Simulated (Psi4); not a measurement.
# C6H10O2 (methylacetylacetone): M06-L/def2-TZVP (density fitting)

Aim: the vertical ionisation energy of C6H10O2 (methylacetylacetone) at M06-L/def2-TZVP (density fitting), from 2 runs. 

The results are computed with Psi4 1.11.

## 1. The system as given

C6H10O2 has 18 atoms, charge 0, and is taken as a singlet. As SMILES, `CC(=O)C(C)C(C)=O`. Geometry: relaxed at PBE0-D4/def2-TZVP. This is one conformer, not always the lowest.

Some bond lengths: C1–C2 1.500 Å, C2–O3 1.206 Å, C2–C4 1.531 Å, C4–C5 1.518 Å, C4–C6 1.531 Å, C6–C7 1.498 Å, C6–O8 1.205 Å, C1–H9 1.093 Å, C1–H10 1.088 Å, C1–H11 1.093 Å, C4–H12 1.093 Å, C5–H13 1.092 Å, C5–H14 1.092 Å, C5–H15 1.090 Å, C7–H16 1.088 Å, C7–H17 1.093 Å. Some angles: C1–C2–O3 122.5°, C1–C2–C4 117.2°, O3–C2–C4 120.2°, C2–C4–C5 114.5°, C2–C4–C6 105.2°, C5–C4–C6 111.7°, C4–C6–C7 115.8°, C4–C6–O8 121.0°, C7–C6–O8 123.2°, C2–C1–H9 110.2°.

## 2. The energy at M06-L/def2-TZVP (density fitting)

Input file job.inp:

```
memory 2200 mb

molecule {
  C     -2.064270    -0.548380     0.405820
  C     -0.660470    -0.569390     0.933390
  O     -0.283020    -1.383580     1.738680
  C      0.316680     0.461920     0.363990
  C     -0.301010     1.815310     0.062890
  C      0.897850    -0.188120    -0.894740
  C      2.063670    -1.103420    -0.677690
  O      0.414150     0.017210    -1.979130
  H     -2.057240    -0.510230    -0.686790
  H     -2.599020    -1.428940     0.755840
  H     -2.580110     0.351950     0.750390
  H      1.115010     0.538790     1.105930
  H      0.473010     2.519890    -0.246760
  H     -0.797050     2.226010     0.944540
  H     -1.021600     1.745290    -0.751330
  H      2.276980    -1.669410    -1.582530
  H      1.867290    -1.770710     0.165460
  H      2.939140    -0.504170    -0.407970
  symmetry c1
}

set globals {
  basis def2-TZVP
  puream true
  e_convergence 1e-09
  d_convergence 1e-08
  scf_type df
  dft_radial_points 99
  dft_spherical_points 590
}

result, w = energy("m06-l", return_wfn=True)
oeprop(w, "MULLIKEN_CHARGES", "WIBERG_LOWDIN_INDICES", "QUADRUPOLE", title="M06-L")
```

The run is started by

```sh
$ psi4 job.inp job.out -n 1
```

job.out:

```text
[...]
  Running in c1 symmetry.
[...]
  Nuclear repulsion =  383.779186210406749
[...]
  Multiplicity = 1
[...]
  Nalpha       = 31
  Nbeta        = 31
[...]
    Number of basis functions: 308
[...]
   @DF-RKS iter   1:  -384.47747350527163   -2.63429e-01   3.97922e-03 ADIIS/DIIS
[...]
   @DF-RKS iter  14:  -385.20706787096037   -2.15437e-11   7.79999e-09 DIIS
[...]
  @DF-RKS Final Energy:  -385.20706787096037
   => Energetics <=
    Nuclear Repulsion Energy =            383.7791862104067491
    One-Electron Energy =               -1283.3761819865746929
    Two-Electron Energy =                 567.9419150039091164
    DFT Exchange-Correlation Energy =     -53.5519870987016304
    Empirical Dispersion Energy =           0.0000000000000000
    VV10 Nonlocal Energy =                  0.0000000000000000
    Total Energy =                       -385.2070678709603726
[...]
 Multipole Moments:
 ------------------------------------------------------------------------------------
     Multipole            Electronic (a.u.)      Nuclear  (a.u.)        Total (a.u.)
 ------------------------------------------------------------------------------------
 L = 1.  Multiply by 2.5417464519 to convert [e a0] to [Debye]
 Dipole X            :          0.8197489           -0.7489487            0.0708002
 Dipole Y            :         -2.6837482            3.2023492            0.5186010
 Dipole Z            :          0.0159139            0.1640394            0.1799533
 Magnitude           :                                                    0.5534825
 L = 2.  Multiply by 1.3450342976 to convert [e a0^2] to [Debye ang]
 Quadrupole XX       :       -387.5878209          356.2422759          -31.3455449
 Quadrupole XY       :         38.8156443          -39.2411256           -0.4254813
[...]
  Mulliken Charges: (a.u.)
   Center  Symbol    Alpha    Beta     Spin     Total
       1     C     3.14017  3.14017  0.00000 -0.28034
       2     C     2.77640  2.77640  0.00000  0.44719
       3     O     4.25747  4.25747  0.00000 -0.51494
       4     C     2.93336  2.93336  0.00000  0.13328
       5     C     3.11018  3.11018  0.00000 -0.22036
       6     C     2.77202  2.77202  0.00000  0.45596
       7     C     3.13851  3.13851  0.00000 -0.27701
       8     O     4.26026  4.26026  0.00000 -0.52053
       9     H     0.44604  0.44604  0.00000  0.10793
      10     H     0.46091  0.46091  0.00000  0.07817
      11     H     0.45663  0.45663  0.00000  0.08673
[...]
```

Wall time 7.6 min (1 thread of AMD EPYC 7B13 (Zen 3), shared host); peak memory 1.9 GiB.

## 3. The doublet cation: energy and forces at UM06-L/def2-TZVP (density fitting)

Input file job.json:

```json
{
 "schema_name": "qcschema_input",
 "schema_version": 1,
 "molecule": {
  "schema_name": "qcschema_molecule",
  "schema_version": 2,
  "symbols": ["C", "C", "O", "C", "C", "C", "C", "O", "H", "H", "H", "H", "H", "H", "H", "H", "H", "H"],
  "geometry": [-3.90090495, -1.03628801, 0.76688866, -1.24810741, -1.07599116, 1.76385147, -0.53483029, -2.61458727, 3.28562902, 0.59843847, 0.87290229, 0.68784141, -0.56882646, 3.43043873, 0.11884488, 1.6966906, -0.35549528, -1.69081355, 3.89977111, -2.0851616, -1.2806485, 0.78263007, 0.03252219, -3.74001367, -3.88762017, -0.96419496, -1.29784501, -4.91143599, -2.70030525, 1.42833059, -4.87570127, 0.66508911, 1.41803159, 2.10706353, 1.01816554, 2.08990481, 0.89385935, 4.76190196, -0.46630882, -1.50620621, 4.20654925, 1.78492191, -1.93054421, 3.29812011, -1.41980793, 4.30286859, -3.15472769, -2.99054828, 3.5286667, -3.34615695, 0.31267408, 5.55416964, -0.95274322, -0.77095157],
  "molecular_charge": 1,
  "molecular_multiplicity": 2,
  "fix_symmetry": "c1"
 },
 "driver": "gradient",
 "model": {
  "method": "m06-l",
  "basis": "def2-TZVP"
 },
 "keywords": {
  "reference": "uks",
  "puream": true,
  "e_convergence": 1e-09,
  "d_convergence": 1e-08,
  "scf_type": "df",
  "dft_radial_points": 99,
  "dft_spherical_points": 590,
  "maxiter": 100,
  "scf_properties": ["MULLIKEN_CHARGES", "WIBERG_LOWDIN_INDICES", "MAYER_INDICES"]
 }
}
```

The run is started by

```sh
$ psi4 --qcschema job.json -n 1 --memory 2200MB
```

stdout:

```text
[...]
  Running in c1 symmetry.
[...]
  Nuclear repulsion =  383.779186324022589
[...]
  Multiplicity = 2
[...]
  Nalpha       = 31
  Nbeta        = 30
[...]
    Number of basis functions: 308
[...]
   @DF-UKS iter   1:  -384.31724787155923   -1.03204e-01   3.50082e-03 DIIS/ADIIS
[...]
   @DF-UKS iter  20:  -384.88552759196841   -2.00089e-11   4.28256e-09 DIIS
[...]
   @S^2 Observed:                7.588005558E-01
[...]
  @DF-UKS Final Energy:  -384.88552759196841
   => Energetics <=
    Nuclear Repulsion Energy =            383.7791863240225894
    One-Electron Energy =               -1270.3043780758277990
    Two-Electron Energy =                 554.8205158312937328
    DFT Exchange-Correlation Energy =     -53.1808516714569066
    Empirical Dispersion Energy =           0.0000000000000000
    VV10 Nonlocal Energy =                  0.0000000000000000
    Total Energy =                       -384.8855275919684118
  UHF NO Occupations:
  HONO-2 :   29  A 1.9995282
  HONO-1 :   30  A 1.9970488
[...]
 Multipole Moments:
 ------------------------------------------------------------------------------------
     Multipole            Electronic (a.u.)      Nuclear  (a.u.)        Total (a.u.)
 ------------------------------------------------------------------------------------
 L = 1.  Multiply by 2.5417464519 to convert [e a0] to [Debye]
 Dipole X            :          0.8362299           -0.7489487            0.0872812
 Dipole Y            :         -2.8567647            3.2023492            0.3455845
 Dipole Z            :          0.0539299            0.1640394            0.2179693
 Magnitude           :                                                    0.4178005
[...]
  -Total Gradient:
     Atom            X                  Y                   Z
    ------   -----------------  -----------------  -----------------
       1        0.003067091797     0.002796771374    -0.001864708270
       2        0.015413716764     0.018306332025    -0.000364532965
       3       -0.000999831192    -0.013600765007     0.006920800465
       4       -0.002701342610    -0.021999925525    -0.006992178133
       5        0.003848019033     0.003144550431    -0.001007205946
       6       -0.005914407223     0.016625488136     0.018372709167
       7       -0.003547816837     0.001172797879     0.001516319740
       8       -0.002618139979    -0.002820487819    -0.015499744310
       9       -0.001453491172    -0.000084254326    -0.001928659176
      10       -0.000597960104    -0.002117677260     0.000937750444
      11       -0.002373294886     0.000622039391    -0.000437668957
      12       -0.002590711024     0.000228604018     0.002476140357
[...]
```

It took 21 min on 1 thread of AMD EPYC 7B13 (Zen 3), shared host; peak memory 1.9 GiB.

## 4. Summary of results

At M06-L/def2-TZVP (density fitting):

| quantity | value |
| --- | --- |
| singlet C6H10O2: total energy | -385.20707 Eh |
| singlet C6H10O2: dipole moment | 1.41 D |
| singlet C6H10O2: HOMO energy | -5.95 eV |
| singlet C6H10O2: LUMO energy | -2.01 eV |
| singlet C6H10O2: HOMO–LUMO gap | 3.94 eV |
| doublet cation: total energy | -384.88553 Eh |
| doublet cation: HOMO energy (highest over α and β) | -12.08 eV |
| doublet cation: LUMO energy (lowest over α and β) | -11.51 eV |
| doublet cation: ⟨S²⟩ | 0.759 |
| doublet cation: largest force on an atom | 1.310 eV/Å |
| vertical ionisation energy (to the doublet cation) | 8.750 eV |

**Reading.** Removing an electron at fixed nuclei costs 8.75 eV (844 kJ/mol). The negative HOMO energy of the first species, 5.95 eV, lies 2.80 eV below that difference. Mulliken charges (singlet C6H10O2) run from -0.52 on O8 to +0.46 on C6.
